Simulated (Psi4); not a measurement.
# GeH2 (SMILES [H][Ge][H]) in Psi4

Aim: the excited states of GeH2.

Program for the calculation: Psi4 1.11.

## (1) The molecule

The species is GeH2 (3 atoms), meant as a singlet with charge 0. As SMILES, `[H][Ge][H]`. Geometry: a GFN2-xTB relaxation, a rough one for these elements and not checked as a minimum.

Bond lengths: Ge1–H2 1.609 Å, Ge1–H3 1.607 Å. Angles: H2–Ge1–H3 86.5°.

## (2) The run

Contents of input.in:

```
memory 1600 MB

molecule {
  0 1
  Ge     0.004590    -0.009050    -0.781020
  H      1.098840    -0.017820     0.398440
  H     -1.103430     0.026870     0.382580
  symmetry c1
  no_reorient
  no_com
}

set {
  basis           6-311G
  freeze_core     true
  scf_type        pk
  roots_per_irrep [2000]
}

e_tot = energy("eom-ccsd")
```

Started as:

```
$ psi4 -n 1 input.in input.out
```

input.out:

```text
Psi4 1.11 release

   => Loading Basis Set <=

    Name: 6-311G
    Role: ORBITAL
    Keyword: BASIS

         ---------------------------------------------------------
                                   SCF
                              RHF Reference
                        1 Threads,   1525 MiB Core
         ---------------------------------------------------------

  ==> Geometry <==

    Molecular point group: c1
    Full point group: C1

    Geometry (in Angstrom), charge = 0, multiplicity = 1:

       Center              X                  Y                   Z               Mass
    ------------   -----------------  -----------------  -----------------  -----------------
         GE           0.004590000000    -0.009050000000    -0.781020000000    73.921177761000
         H            1.098840000000    -0.017820000000     0.398440000000     1.007825032230
         H           -1.103430000000     0.026870000000     0.382580000000     1.007825032230

  Running in c1 symmetry.

  Rotational constants: A =      6.89445  B =      0.37126  C =      0.35229 [cm^-1]
  Rotational constants: A = 206690.32864  B =  11130.12864  C =  10561.40445 [MHz]
  Nuclear repulsion =   21.301569509305622

  Charge       = 0
  Multiplicity = 1
  Electrons    = 34
  Nalpha       = 17
  Nbeta        = 17

  ==> Algorithm <==

[... 65 lines left out ...]
   @RHF iter SAD: -2072.01569482536479   -2.07202e+03   0.00000e+00
[... 3 lines left out ...]
   @RHF iter   4: -2076.40892089181125   -1.03540e-02   2.19595e-04 DIIS/ADIIS
[... 3 lines left out ...]
   @RHF iter   8: -2076.40899192001643   -8.19409e-09   2.22629e-07 DIIS
[... 27 lines left out ...]
    Final Occupation by Irrep:
[... 11 lines left out ...]
    Two-Electron Energy =                 840.9387190290974559
[... 17 lines left out ...]
 Dipole Z            :         45.6569480          -45.7533309           -0.0963828
[... 94 lines left out ...]
	SCF energy                   =  -2076.40899192016650
[... 22 lines left out ...]
    R_Convergence   =     1.0e-07
[... 59 lines left out ...]
    Same-spin MP2 correlation energy          =   -0.057642916580748
[... 4 lines left out ...]
    Opposite-spin CCSD correlation energy     =   -0.155079782765517
[... 3 lines left out ...]
      * CCSD total energy                     = -2076.615943747182882
[... 7 lines left out ...]
	**********************************************************
	*  CCEOM: An Equation of Motion Coupled Cluster Program  *
	**********************************************************

	Nuclear Rep. energy (wfn)     =   21.301569509305622
	SCF energy          (wfn)     = -2076.408991920166500
	Reference energy    (file100) = -2076.408991920167864
	CCSD energy         (file100) =   -0.206951827014878

	Input parameters:
	-----------------
	Reference wfn   =     RHF
	Reference EOM wfn=     RHF
	Memory (Mbytes) =  1600.0
	ABCD            =     NEW
	Cache Level     =    2
	Cache Type      =     LRU
	Num. of threads =     1
	Local CC        =     No

	CCEOM parameters:
	-----------------
	States sought per irrep     = A 2000,
	Max. number of iterations   =    80
	Vectors stored per root     =    12
	Print HbarSS iterations?    =     0
	Excitation range for HBarSS =     2
	Eigenvalue tolerance        = 1.0e-06
	Eigenvalue toleranceSS      = 1.0e-06
	Residual vector tolerance   = 1.0e-06
	Residual vector toleranceSS = 1.0e-06
	Complex tolerance           = 1.0e-12
	Root for properties         =  2000
	Sym of state for properties =      A
	Guess vectors taken from    = SINGLES
	Restart EOM CC3             = NO
	Collapse with last vector   = YES

Fae   dot Fae   total 881352.1495929735
Fmi   dot Fmi   total   14.6961936411
Fme   dot Fme   total    0.0005714687
WMBIJ dot WMBIJ total    0.0000000000
Wmbij dot Wmbij total    0.0000000000
WMbIj dot WMbIj total    2.1450364882
WmBiJ dot WmBiJ total    0.0000000000
Symmetry of ground state: A
Symmetry of excited state: A
Symmetry of right eigenvector: A
Seeking states with multiplicity of 1
Obtaining initial guess from singles-singles block of Hbar...
```

The script printed:

```text
Fatal glibc error: malloc.c:4179 (_int_malloc): assertion failed: chunk_main_arena (bck->bk)
```

It took 4.2 s on 1 thread of Intel Xeon 6975P-C (Granite Rapids), shared host; peak memory 0.21 GiB.

## (3) Diagnosis

The program stopped with an error.

The telling line is `Fatal glibc error: malloc.c:4179`. To mend it: number of roots 2 in place of 2000.
